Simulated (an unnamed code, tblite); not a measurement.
## A script for Mg$_{2}$TeS (GFN2-xTB)

These are simulated results from tblite 0.8.0, not measurements. The cell was built from a prototype and was relaxed with r2SCAN in plane waves (unnamed code). It may be hypothetical. All runs are without spin polarisation.

Space group P-4m2 (No. 115), tetragonal; a = 4.300 Å, c = 6.008 Å in the conventional setting, 27.77 Å³ an atom. Around S lie 4 Mg at 2.51 Å; around Mg lie 2 S at 2.51 Å and 2 Te at 2.75 Å; around Te lie 4 Mg at 2.75 Å.

tblite solves periodic systems at the zone centre alone, so the script builds a cluster of 2×2×2 conventional cells (32 atoms), which folds in a coarse mesh of k points.

The script, run.py:

```python
import json
from ase import Atoms
from ase.build import make_supercell
from ase.units import Bohr, GPa, Hartree
from tblite.interface import Calculator

atoms = Atoms(['S', 'Mg', 'Te', 'Mg'],
              cell=[[4.299676, -0.0, -0.0], [-0.0, 4.299676, 0.0], [-0.0, 0.0, 6.007919]],
              scaled_positions=[[-0.0, 0.0, -0.0], [0.0, 0.5, 0.785543], [0.5, 0.5, 0.5], [0.5, -0.0, 0.214457]],
              pbc=True)
cluster = make_supercell(atoms, [[2, 0, 0], [0, 2, 0], [0, 0, 2]])
calc = Calculator('GFN2-xTB', cluster.numbers, cluster.positions / Bohr, lattice=cluster.cell[:] / Bohr, periodic=cluster.pbc)
calc.set('temperature', 0.02 / Hartree)
calc.set('max-iter', 150)
res = calc.singlepoint()
levels = res.get('orbital-energies') * Hartree
nv = round(res.get('orbital-occupations').sum() / 2)
cells = len(cluster) // len(atoms)
out = {'energy_per_cell': res.get('energy') * Hartree / cells, 'homo': levels[nv - 1], 'lumo': levels[nv],
       'stress': (-res.get('virial') * Hartree / cluster.get_volume() / GPa).tolist(), 'charges': res.get('charges')[:len(atoms)].tolist(), 'electrons': 2 * nv / cells}
json.dump(out, open('results.json', 'w'))
for key, value in out.items():
    print(key, value)
```

Command: `python run.py`.

The log:

```
------------------------------------------------------------
  cycle        total energy    energy error   density error
------------------------------------------------------------
      1     -54.18398480750  -5.4326929E+01   5.1662450E-01
      2     -48.37767486494   5.8063099E+00   1.0940645E+00
      3     -57.72088162329  -9.3432068E+00   7.0533819E-01
      4     -49.69611344282   8.0247682E+00   5.8512310E-01
      5     -60.54540791489  -1.0849294E+01   1.3916104E-01
      6     -60.72698119119  -1.8157328E-01   1.1421884E-01
      7     -60.86862831491  -1.4164712E-01   9.9172226E-02
      8     -60.93841640528  -6.9788090E-02   8.8714692E-02
      9     -60.94264652974  -4.2301245E-03   6.7103306E-02
     10     -60.95998757066  -1.7341041E-02   3.8141978E-02
     11     -60.97194247656  -1.1954906E-02   2.0488833E-02
     12     -60.96777506552   4.1674110E-03   2.3907857E-02
     13     -60.96344649477   4.3285708E-03   2.8028202E-02
     14     -60.96315388905   2.9260572E-04   2.7771948E-02
     15     -60.96908435996  -5.9304709E-03   1.3366964E-02
     16     -60.97316656174  -4.0822018E-03   2.0924809E-03
     17     -60.97322877269  -6.2210955E-05   1.6684479E-03
     18     -60.97286432225   3.6445045E-04   3.2296272E-03
     19     -60.97275965681   1.0466544E-04   3.8976138E-03
     20     -60.97303122437  -2.7156756E-04   2.6461037E-03
     21     -60.97321647355  -1.8524918E-04   1.1808946E-03
     22     -60.97326742350  -5.0949956E-05   3.6829355E-04
     23     -60.97326756225  -1.3874894E-07   3.6449874E-04
     24     -60.97326659149   9.7076668E-07   3.8866246E-04
     25     -60.97327420260  -7.6111151E-06   2.8398028E-04
     26     -60.97327513614  -9.3353649E-07   3.8294980E-04
     27     -60.97326894281   6.1933255E-06   6.1603934E-04
     28     -60.97327029551  -1.3527006E-06   5.2091594E-04
     29     -60.97327380129  -3.5057784E-06   2.3584962E-04
     30     -60.97327414697  -3.4567471E-07   1.9908537E-04
     31     -60.97327411124   3.5730011E-08   2.0174362E-04
     32     -60.97327417307  -6.1831670E-08   1.8647022E-04
     33     -60.97327455648  -3.8341302E-07   1.8951078E-04
     34     -60.97327478841  -2.3193334E-07   1.8709535E-04
     35     -60.97327527564  -4.8723061E-07   1.3597137E-04
     36     -60.97327547389  -1.9825098E-07   1.0821857E-04
     37     -60.97327575013  -2.7623177E-07   5.9909110E-05
     38     -60.97327579242  -4.2293621E-08   4.3799339E-05
     39     -60.97327581378  -2.1359902E-08   2.9853676E-05
     40     -60.97327582321  -9.4256976E-09   2.0641212E-05
     41     -60.97327582302   1.8903279E-10   2.0896772E-05
     42     -60.97327582424  -1.2240449E-09   1.9486258E-05
------------------------------------------------------------

energy_per_cell -207.39591820295456
homo -10.140731156878992
lumo -9.995515451897958
stress [[2.2089917631510407, -3.7418514850604496e-06, -8.750127475651941e-06], [-3.741851485084196e-06, 2.208971809949506, -3.6275725273078594e-06], [-8.750127475731066e-06, -3.6275725272237545e-06, -0.45181234774092716]]
charges [-0.7791000815395788, 0.4411731648461676, -0.10326252208654044, 0.44117587954945514]
electrons 16.0
```

The cycle table is in hartree for the whole cluster, and the lines after it are in eV (the energy for one cell). The printed stress is in GPa and positive in compression, and the pressure is its mean diagonal.

GFN2-xTB gives a gap of 0.15 eV. On the same cell, plane-wave PBE (unnamed code, 6×6×4 k points and the special points) gives a gap of 1.72 eV and r2SCAN a gap of 2.20 eV; on shared hosts these took about 11 and 24 core-seconds on the 4-atom cell. Spin-orbit coupling, left out in all these runs, can cut or reorder the gap by tenths of an eV, up to about 1 eV with Pb or Bi. xTB was fitted to molecules, so gaps, charges and pressures of solids can be far off, and the gap also depends on the size of the cluster.

The same script was run on cells scaled at fixed shape and fractional coordinates:

```
volume (Å³/atom)  energy (meV/atom)  pressure (GPa, positive in compression)  gap (eV)
           24.44               92.8                                     8.46      0.75
           26.10               28.0                                     4.24      0.38
           27.77                0.0                                     1.32      0.15
           29.43               -3.3                                    -0.59      0.07
           31.10                9.9                                    -1.95      0.04
```

A Birch-Murnaghan fit puts the minimum at 28.86 Å³/atom, 3.9 % above the given cell, with a bulk modulus of 31.3 GPa at fixed shape.

xTB was fitted mostly to molecules, and a small cluster samples few k points, so gaps, pressures and kinks along a curve can be far from a solid's.

No spin-orbit coupling is included; it can move band edges with weight on the heavy atoms by tenths of an eV.
